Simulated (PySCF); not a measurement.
# C5H7BS: a tour of settings

Aim: see how C5H7BS (`Bc1sccc1C`) answers to the choice of functional, basis, grid and SCF options, and what happens with inputs that are wrong on purpose.

Programs: PySCF 2.14.0, with density-fitted response routines of our own. Each step states its level of theory. These are calculated values for one molecule in the gas phase, unless marked as measured. Atoms count from 0, in the outputs and in this text.

## (1) The molecule as given

14 atoms, charge 0, multiplicity 1; geometry from: GFN2-xTB.

Bonds of the start (Å): B0–C1 1.52, C1–S2 1.75, S2–C3 1.71, C3–C4 1.36, C4–C5 1.41, C5–C6 1.49, C5–C1 1.39, B0–H7 1.17, B0–H8 1.17, C3–H9 1.07, C4–H10 1.08, C6–H11 1.09, C6–H12 1.09, C6–H13 1.09.

## (2) Nuclear shieldings: PBE0/pcSseg-1

What the job is given:

```
{"job": {"kind": "nmr", "xc": "PBE0", "basis": "pcSseg-1"}, "charge": 0, "multiplicity": 1}
B     -1.709806     1.292727    -0.742483
C     -0.372013     0.895133    -0.146518
S      0.757061     2.121270     0.398008
C      1.895378     0.946471     0.883133
C      1.455949    -0.322935     0.650376
C      0.174363    -0.361780     0.067941
C     -0.518838    -1.637718    -0.280499
H     -1.986471     2.425178    -0.836964
H     -2.457763     0.469885    -1.104563
H      2.828713     1.252335     1.314160
H      2.031239    -1.201166     0.888109
H      0.104130    -2.490871    -0.023234
H     -0.740008    -1.672143    -1.345827
H     -1.462613    -1.716858     0.256195
```

With the program's defaults for keys left out, this is: GIAO PBE0/pcSseg-1 NMR shielding, non-relativistic, gas phase.

The run is started by

```console
$ OMP_NUM_THREADS=1 python probes_run.py task.json out
```

This one command runs all jobs of the session in turn.

The log of the run:

```text
coarse grid: 12480 points
cycle   1  E = -617.2320080350  dE =  1.048e+00  |g| = 3.464e-01  |ddm| = 3.625e+00
cycle   2  E = -617.2129780986  dE =  1.903e-02  |g| = 4.364e-01  |ddm| = 8.331e-01
cycle   3  E = -617.2643480752  dE = -5.137e-02  |g| = 1.151e-01  |ddm| = 5.622e-01
cycle   4  E = -617.2678375104  dE = -3.489e-03  |g| = 2.870e-02  |ddm| = 1.320e-01
cycle   5  E = -617.2680066772  dE = -1.692e-04  |g| = 1.206e-02  |ddm| = 3.944e-02
cycle   6  E = -617.2680462921  dE = -3.961e-05  |g| = 4.378e-03  |ddm| = 1.946e-02
cycle   7  E = -617.2680509845  dE = -4.692e-06  |g| = 1.313e-03  |ddm| = 5.400e-03
final grid: 116600 points
cycle   8  E = -617.3108901585  dE = -2.814e-05  |g| = 8.756e-03  |ddm| = 3.476e-02
cycle   9  E = -617.3108661560  dE =  2.400e-05  |g| = 1.269e-02  |ddm| = 2.180e-02
cycle  10  E = -617.3109094181  dE = -4.326e-05  |g| = 1.809e-03  |ddm| = 1.538e-02
cycle  11  E = -617.3109103302  dE = -9.122e-07  |g| = 3.639e-04  |ddm| = 2.257e-03
cycle  12  E = -617.3109103606  dE = -3.036e-08  |g| = 9.773e-05  |ddm| = 3.673e-04
cycle  13  E = -617.3109103626  dE = -1.999e-09  |g| = 3.267e-05  |ddm| = 1.048e-04
cycle  14  E = -617.3109103629  dE = -2.674e-10  |g| = 1.346e-05  |ddm| = 5.556e-05
converged SCF energy = -617.3109103629

GIAO shielding tensors (ppm)
atom      isotropic    diamagn.    paramagn.     s11        s22        s33       span
  0 B       42.462     193.341    -150.879     -4.314     -2.532    134.233    138.547
  1 C       32.190     256.426    -224.236    -51.498     10.352    137.715    189.213
  2 S      209.886    1057.112    -847.226     65.485    214.621    349.552    284.067
  3 C       34.166     262.263    -228.096    -69.980     25.043    147.436    217.416
  4 C       50.616     251.295    -200.679    -26.391     47.324    130.916    157.307
  5 C       24.729     258.652    -233.924    -48.106    -19.464    141.757    189.863
  6 C      168.148     245.379     -77.232    154.959    161.753    187.731     32.772
  7 H       25.089      29.803      -4.714     20.378     25.884     29.005      8.627
  8 H       24.575      30.809      -6.234     19.710     25.527     28.488      8.779
  9 H       23.772      30.741      -6.969     21.706     23.147     26.462      4.756
 10 H       24.473      32.299      -7.826     21.347     24.793     27.278      5.931
 11 H       29.246      29.364      -0.118     23.798     29.149     34.791     10.993
 12 H       28.638      29.033      -0.394     23.815     27.441     34.659     10.844
 13 H       28.643      29.029      -0.386     23.829     27.430     34.669     10.839
```

Wall time 18 s (1 thread of Intel Xeon Platinum 8488C, shared host); peak memory 0.74 GiB.

Shifts follow as δ = σ(reference) − σ, with reference shieldings (ppm) from runs at the same level and on the same kind of geometry: ¹H TMS 31.72, ¹³C TMS 186.9, ¹¹B BF3·OEt2 100.1, ³³S CS2 504. The references are single molecules in the gas phase. Atoms listed in one row are averaged.

| atoms | environment | σ (ppm) | δ (ppm) | δ scaled to CDCl3 |
| --- | --- | --- | --- | --- |
| C5 | substituted aromatic carbon | 24.7 | 162.2 | 156.4 |
| C1 | substituted aromatic carbon next to the ring sulfur | 32.2 | 154.7 | 144.7 |
| C3 | aromatic CH next to the ring sulfur | 34.2 | 152.8 | 142.8 |
| C4 | aromatic CH | 50.6 | 136.3 | 131.1 |
| C6 | methyl carbon on an aromatic ring | 168.1 | 18.8 | 16.4 |
| H9 | hydrogen on an aromatic CH next to the ring sulfur | 23.77 | 7.95 | 7.60 |
| H10 | hydrogen on an aromatic CH | 24.47 | 7.24 | 6.94 |
| H7, H8 | hydrogen on a boron bonded to C | 24.83 | 6.89 | – |
| H11, H12, H13 | hydrogen on a methyl carbon on an aromatic ring | 28.84 | 2.87 | 2.82 |
| B0 | boron bonded to C, 2 H | 42.5 | 57.6 | – |
| S2 | aromatic ring sulfur | 210 | 294 | – |

The scaled column applies a straight-line fit of computed shieldings to shifts measured in CDCl3, with any fitted terms for Cl, Br or S neighbours (root-mean-square error 0.16 ppm for H, 1.9 ppm for C).

The run also stored atomic charges by several schemes (e):

```csv
atoms,Mulliken,IAO,Hirshfeld,ESP fit
B0,0.25,-0.05,0.09,0.21
C1,-0.48,-0.29,-0.12,-0.24
S2,0.29,0.36,0.12,0.03
C3,-0.24,-0.29,-0.06,-0.18
C4,0.01,-0.19,-0.07,-0.41
C5,-0.27,0.05,0.02,0.40
C6,-0.12,-0.43,-0.11,-0.56
```

Mayer bond orders: B0–C1 1.11, C1–S2 1.12, S2–C3 1.25, C3–C4 1.50, C4–C5 1.32, C5–C6 1.08, C5–C1 1.45.

Ring of atoms C1, S2, C3, C4, C5: NICS(0) -10.7, NICS(1) -11.1, NICS(1)zz -25.6 ppm (means of both faces).

## (3) Excited states and response: PBE0/def2-SVPD

The job, as its differences from that of step 2:

```diff
@@ -1,2 +1,2 @@
-{"job": {"kind": "nmr", "xc": "PBE0", "basis": "pcSseg-1"}, "charge": 0, "multiplicity": 1}
+{"job": {"kind": "uv", "xc": "PBE0", "basis": "def2-SVPD", "nstates": 6, "ntriplets": 2}, "charge": 0, "multiplicity": 1}
 B     -1.709806     1.292727    -0.742483
```

Level: TDDFT PBE0/def2-SVPD, vertical, gas phase, core orbitals frozen in the response.

The log of the run:

```text
coarse grid: 12480 points
cycle   1  E = -616.9850192433  dE =  9.869e-01  |g| = 3.347e-01  |ddm| = 7.779e+00
cycle   2  E = -616.9633897060  dE =  2.163e-02  |g| = 4.350e-01  |ddm| = 1.694e+00
cycle   3  E = -617.0162707734  dE = -5.288e-02  |g| = 1.132e-01  |ddm| = 1.230e+00
cycle   4  E = -617.0197097586  dE = -3.439e-03  |g| = 2.982e-02  |ddm| = 3.197e-01
cycle   5  E = -617.0198960511  dE = -1.863e-04  |g| = 1.237e-02  |ddm| = 1.095e-01
cycle   6  E = -617.0199405871  dE = -4.454e-05  |g| = 4.470e-03  |ddm| = 4.959e-02
cycle   7  E = -617.0199457739  dE = -5.187e-06  |g| = 1.183e-03  |ddm| = 1.361e-02
final grid: 116600 points
cycle   8  E = -617.0894336569  dE = -2.624e-05  |g| = 8.939e-03  |ddm| = 1.629e-01
cycle   9  E = -617.0894027812  dE =  3.088e-05  |g| = 1.348e-02  |ddm| = 5.058e-02
cycle  10  E = -617.0894548916  dE = -5.211e-05  |g| = 1.918e-03  |ddm| = 4.121e-02
cycle  11  E = -617.0894559410  dE = -1.049e-06  |g| = 3.482e-04  |ddm| = 6.635e-03
cycle  12  E = -617.0894559696  dE = -2.867e-08  |g| = 9.824e-05  |ddm| = 9.642e-04
cycle  13  E = -617.0894559717  dE = -2.032e-09  |g| = 3.820e-05  |ddm| = 3.220e-04
cycle  14  E = -617.0894559720  dE = -3.638e-10  |g| = 1.742e-05  |ddm| = 1.481e-04
converged SCF energy = -617.0894559720

Static polarisability (au): isotropic 92.115, principal 58.142 104.225 113.977

Singlet excitations
state   eV       nm        f      main configurations
  1   4.4230    280.3   0.07131   H->L 0.74, H-1->L 0.23
  2   4.7062    263.4   0.22393   H-1->L 0.73, H->L 0.23
  3   5.4957    225.6   0.00041   H-2->L 0.98
  4   5.9964    206.8   0.00205   H-3->L 0.92
  5   6.2509    198.3   0.00237   H->L+2 0.87
  6   6.3599    194.9   0.02344   H->L+1 0.93

Triplet excitations (Tamm-Dancoff, eV): 2.9835 3.5498
```

It took 25 s on 1 thread of Intel Xeon Platinum 8488C, shared host; peak memory 0.84 GiB.

Frontier orbitals and where they lie:

| orbital | eV | atoms |
| --- | --- | --- |
| HOMO−3 | -9.67 | B0 26 %, C1 18 %, S2 16 % |
| HOMO−2 | -9.15 | B0 32 %, H8 19 %, S2 15 % |
| HOMO−1 | -7.43 | C4 26 %, S2 25 %, C3 16 % |
| HOMO | -7.17 | C1 22 %, S2 22 %, C5 20 % |
| LUMO | -2.04 | B0 29 %, C3 15 %, C5 13 % |
| LUMO+1 | 0.19 | C4 21 %, S2 18 %, C3 16 % |
| LUMO+2 | 0.50 | S2 57 %, C1 9 %, C3 7 % |

With each of the 6 states as a Gaussian band of 0.4 eV half-width at 1/e, the curve within the window shown has maxima at 266 nm (ε 11,000), 195 nm (ε 1,100) L/(mol cm). Beyond the last state computed it falls off for lack of states. The curve at chosen wavelengths:

(nm, ε (L/mol/cm)): (186, 580), (192, 997), (197, 1063), (203, 790), (208, 485), (214, 228), (219, 140), (225, 216), (230, 537), (236, 1484), (241, 2905), (247, 5296), (252, 7503), (258, 9731), (263, 10784), (269, 10859), (274, 10053), (280, 8426), (285, 6850), (291, 5023), (296, 3709), (302, 2458), (307, 1684), (313, 1029), (318, 663), (324, 379)

Ground-state properties from the same run:

| property | computed |
| --- | --- |
| dipole moment (D) | 2.23 |
| polarisability (Å³) | 13.65 |
| HOMO–LUMO gap (eV) | 5.13 |
| −ε(HOMO) (eV) | 7.17 |

## (4) J couplings: PBE0/pcseg-1

The job, as its differences from that of step 3:

```diff
@@ -1,2 +1,2 @@
-{"job": {"kind": "uv", "xc": "PBE0", "basis": "def2-SVPD", "nstates": 6, "ntriplets": 2}, "charge": 0, "multiplicity": 1}
+{"job": {"kind": "j", "xc": "PBE0", "basis": "pcseg-1"}, "charge": 0, "multiplicity": 1}
 B     -1.709806     1.292727    -0.742483
```

With the program's defaults for keys left out, this is: PBE0/pcseg-1 indirect spin-spin coupling, non-relativistic, gas phase.

The log of the run:

```text
coarse grid: 12480 points
cycle   1  E = -617.2187932436  dE =  1.053e+00  |g| = 3.135e-01  |ddm| = 4.096e+00
cycle   2  E = -617.2025140272  dE =  1.628e-02  |g| = 3.997e-01  |ddm| = 8.707e-01
cycle   3  E = -617.2469983668  dE = -4.448e-02  |g| = 1.052e-01  |ddm| = 5.873e-01
cycle   4  E = -617.2499438500  dE = -2.945e-03  |g| = 2.777e-02  |ddm| = 1.418e-01
cycle   5  E = -617.2501103233  dE = -1.665e-04  |g| = 1.088e-02  |ddm| = 4.320e-02
cycle   6  E = -617.2501455325  dE = -3.521e-05  |g| = 4.124e-03  |ddm| = 2.195e-02
cycle   7  E = -617.2501500378  dE = -4.505e-06  |g| = 1.021e-03  |ddm| = 5.673e-03
final grid: 116600 points
cycle   8  E = -617.2941183831  dE = -2.390e-05  |g| = 8.676e-03  |ddm| = 3.598e-02
cycle   9  E = -617.2940905316  dE =  2.785e-05  |g| = 1.294e-02  |ddm| = 2.666e-02
cycle  10  E = -617.2941390276  dE = -4.850e-05  |g| = 1.831e-03  |ddm| = 1.874e-02
cycle  11  E = -617.2941399914  dE = -9.638e-07  |g| = 3.359e-04  |ddm| = 2.617e-03
cycle  12  E = -617.2941400180  dE = -2.656e-08  |g| = 9.362e-05  |ddm| = 4.003e-04
cycle  13  E = -617.2941400198  dE = -1.802e-09  |g| = 3.680e-05  |ddm| = 1.267e-04
cycle  14  E = -617.2941400201  dE = -3.331e-10  |g| = 1.619e-05  |ddm| = 6.855e-05
converged SCF energy = -617.2941400201

Indirect spin-spin couplings (Hz)
  i      j    bonds     total        FC       PSO       DSO        SD
  0 B    1 C    1     79.576    81.912    -2.687     0.263     0.088
  0 B    2 S    2      6.314     5.860     0.369    -0.006     0.090
  0 B    3 C    3      4.866     4.028     0.306    -0.113     0.645
  0 B    4 C    3      3.132     3.072     0.234    -0.099    -0.074
  0 B    5 C    2      6.596     5.253     0.635    -0.017     0.724
  0 B    6 C    3      2.091     2.089    -0.004     0.006     0.001
  0 B    7 H    1    126.002   126.363    -1.593     0.561     0.671
  0 B    8 H    1    125.511   125.914    -1.638     0.567     0.668
  0 B   10 H    4      0.333     0.504     0.305    -0.458    -0.018
  0 B   11 H    4      0.504     0.663     0.258    -0.397    -0.018
  0 B   12 H    4      0.494     0.545    -0.142     0.122    -0.031
  0 B   13 H    4      0.493     0.544    -0.140     0.120    -0.031
  1 C    2 S    1    -13.001    -7.692    -5.361     0.051         -
  1 C    3 C    2      3.968     5.143    -1.199     0.024         -
  1 C    4 C    2      0.227     0.355    -0.154     0.027         -
  1 C    5 C    1     72.765    79.593    -7.139     0.311         -
  1 C    6 C    2      3.918     4.081    -0.169     0.006         -
  1 C    7 H    2      0.265     0.819    -0.588     0.033         -
  1 C    8 H    2      5.512     6.064    -0.581     0.029         -
  1 C    9 H    3      1.964     2.437     0.054    -0.527         -
  1 C   10 H    3      5.634     5.854     0.261    -0.481         -
  1 C   11 H    3      7.120     7.241     0.264    -0.385         -
  1 C   12 H    3      3.318     3.396    -0.131     0.053         -
  1 C   13 H    3      3.315     3.393    -0.129     0.051         -
  2 S    3 C    1    -12.877    -4.862    -8.059     0.044         -
  2 S    4 C    2     -0.353     0.206    -0.553    -0.005         -
  2 S    5 C    2      0.141     0.755    -0.616     0.001         -
  2 S    6 C    3      0.010     0.218    -0.186    -0.021         -
  2 S    7 H    3      2.715     2.592     0.101     0.022         -
  2 S    8 H    3      5.506     5.596    -0.006    -0.083         -
  2 S    9 H    2      5.948     7.528    -1.493    -0.087         -
  2 S   10 H    3      1.391     1.582    -0.042    -0.149         -
  2 S   11 H    4     -0.193     0.001    -0.103    -0.091         -
  2 S   12 H    4      0.328     0.400     0.000    -0.072         -
  2 S   13 H    4      0.331     0.403     0.000    -0.072         -
  3 C    4 C    1     80.447    87.494    -7.303     0.256         -
  3 C    5 C    2     -0.046     0.006    -0.081     0.030         -
  3 C    6 C    3      5.115     5.149     0.038    -0.072         -
  3 C    7 H    4     -0.987    -0.852     0.191    -0.326         -
  3 C    8 H    4     -0.313    -0.212     0.192    -0.293         -
  3 C    9 H    1    177.792   177.280    -0.462     0.974         -
  3 C   10 H    2      4.282     5.506    -0.879    -0.345         -
  3 C   11 H    4     -0.328    -0.302     0.202    -0.228         -
  3 C   12 H    4     -2.072    -1.953     0.168    -0.287         -
  3 C   13 H    4     -2.086    -1.967     0.167    -0.287         -
  4 C    5 C    1     74.157    79.671    -5.803     0.290         -
  4 C    6 C    2      3.458     3.682    -0.222    -0.003         -
  4 C    7 H    4      0.578     0.711     0.165    -0.297         -
  4 C    9 H    2      1.527     2.746    -0.803    -0.417         -
  4 C   10 H    1    162.004   161.038    -0.024     0.990         -
  4 C   11 H    3      4.332     4.431    -0.282     0.183         -
  4 C   12 H    3      4.029     4.164     0.136    -0.271         -
  4 C   13 H    3      4.011     4.146     0.135    -0.270         -
  5 C    6 C    1     56.161    57.004    -1.086     0.244         -
  5 C    7 H    3      4.326     4.360     0.249    -0.283         -
  5 C    8 H    3      1.141     1.126    -0.046     0.061         -
  5 C    9 H    3      8.116     8.469     0.139    -0.493         -
  5 C   10 H    2      1.642     2.719    -0.827    -0.250         -
  5 C   11 H    2     -3.940    -3.688    -0.226    -0.026         -
  5 C   12 H    2     -7.424    -7.410    -0.011    -0.002         -
  5 C   13 H    2     -7.445    -7.433    -0.010    -0.002         -
  6 C    7 H    4      0.408     0.489     0.136    -0.217         -
  6 C    8 H    4      0.847     0.734    -0.063     0.176         -
  6 C    9 H    4     -0.164    -0.031     0.212    -0.345         -
  6 C   10 H    3      1.989     1.998    -0.002    -0.008         -
  6 C   11 H    1    139.466   137.885     0.897     0.684         -
  6 C   12 H    1    139.859   138.322     0.851     0.687         -
  6 C   13 H    1    139.831   138.293     0.851     0.687         -
  7 H    8 H    2     -0.671     0.223     1.057    -1.950         -
  7 H   11 H    5     -0.444    -0.001     0.777    -1.220         -
  7 H   12 H    5     -0.660    -0.372     0.343    -0.631         -
  7 H   13 H    5     -0.662    -0.375     0.344    -0.632         -
  8 H    9 H    5      0.798     1.361     0.714    -1.277         -
  8 H   10 H    5     -0.388    -0.026     0.678    -1.040         -
  9 H   10 H    3      3.799     4.103     0.495    -0.799         -
  9 H   12 H    5      0.353     0.838     0.801    -1.286         -
  9 H   13 H    5      0.355     0.839     0.801    -1.285         -
 10 H   11 H    4      0.397    -0.180    -0.967     1.544         -
 10 H   12 H    4     -1.061    -0.750     0.756    -1.066         -
 10 H   13 H    4     -1.060    -0.751     0.752    -1.061         -
 11 H   12 H    2    -12.727   -12.231     2.090    -2.587         -
 11 H   13 H    2    -12.742   -12.246     2.091    -2.587         -
 12 H   13 H    2    -17.533   -17.146     2.070    -2.456         -
```

It took 18 s on 1 thread of Intel Xeon Platinum 8488C, shared host; peak memory 0.8 GiB.

The basis is not made for couplings: without tight functions at the nuclei these values are rough.

A choice of the couplings up to four bonds, sorted by the number of bonds, with means over like pairs; isotopes 11B, 13C, 1H, 33S:

| pair | bonds | J (Hz) | Fermi contact (Hz) | dihedral (°) |
| --- | --- | --- | --- | --- |
| C3–H9 | 1 | 177.8 | 177.3 | – |
| C4–H10 | 1 | 162.0 | 161.0 | – |
| C6–H11 | 1 | 139.7 | 138.2 | – |
| B0–H7 | 1 | 125.8 | 126.1 | – |
| C3–C4 | 1 | 80.4 | 87.5 | – |
| B0–C1 | 1 | 79.6 | 81.9 | – |
| C4–C5 | 1 | 74.2 | 79.7 | – |
| C1–C5 | 1 | 72.8 | 79.6 | – |
| C5–C6 | 1 | 56.2 | 57.0 | – |
| H11–H12 | 2 | -14.3 | -13.9 | – |
| B0–C5 | 2 | 6.6 | 5.3 | – |
| B0–S2 | 2 | 6.3 | 5.9 | – |
| C5–H11 | 2 | -6.3 | -6.2 | – |
| S2–H9 | 2 | 5.9 | 7.5 | – |
| C3–H10 | 2 | 4.3 | 5.5 | – |
| C1–C3 | 2 | 4.0 | 5.1 | – |
| C1–C6 | 2 | 3.9 | 4.1 | – |
| C4–C6 | 2 | 3.5 | 3.7 | – |
| C5–H9 | 3 | 8.1 | 8.5 | -180 |
| C1–H10 | 3 | 5.6 | 5.9 | 180 |
| C3–C6 | 3 | 5.1 | 5.1 | 180 |
| B0–C3 | 3 | 4.9 | 4.0 | 180 |
| C1–H11 | 3 | 4.6 | 4.7 | – |
| C4–H11 | 3 | 4.1 | 4.2 | – |
| S2–H7 | 3 | 4.1 | 4.1 | – |
| H9–H10 | 3 | 3.8 | 4.1 | 0 |
| B0–C4 | 3 | 3.1 | 3.1 | -180 |
| C3–H11 | 4 | -1.5 | -1.4 | – |

The spin-dipole term was solved for some atoms only; pairs without it lack that part.

The response was solved for the nuclei of B, C, H alone, so couplings that need other nuclei can be missing.

Quadrupole couplings from the field gradients of the same density:

```
atom  isotope  eQq/h (MHz)     η
  S2      33S        -28.2  0.52
  B0      11B        4.831  0.04
```

Joined with the shifts from before (PBE0/pcSseg-1, unscaled), the couplings predict the line list below for 600 MHz. Couplings to quadrupolar nuclei are left out.

¹H NMR δ 7.95 (d, J = 3.8 Hz, 1H), 7.24 (d, J = 3.8 Hz, 1H), 6.89 (br, 2H), 2.87 (s, 3H).

(Continued in part 2 of 2.)
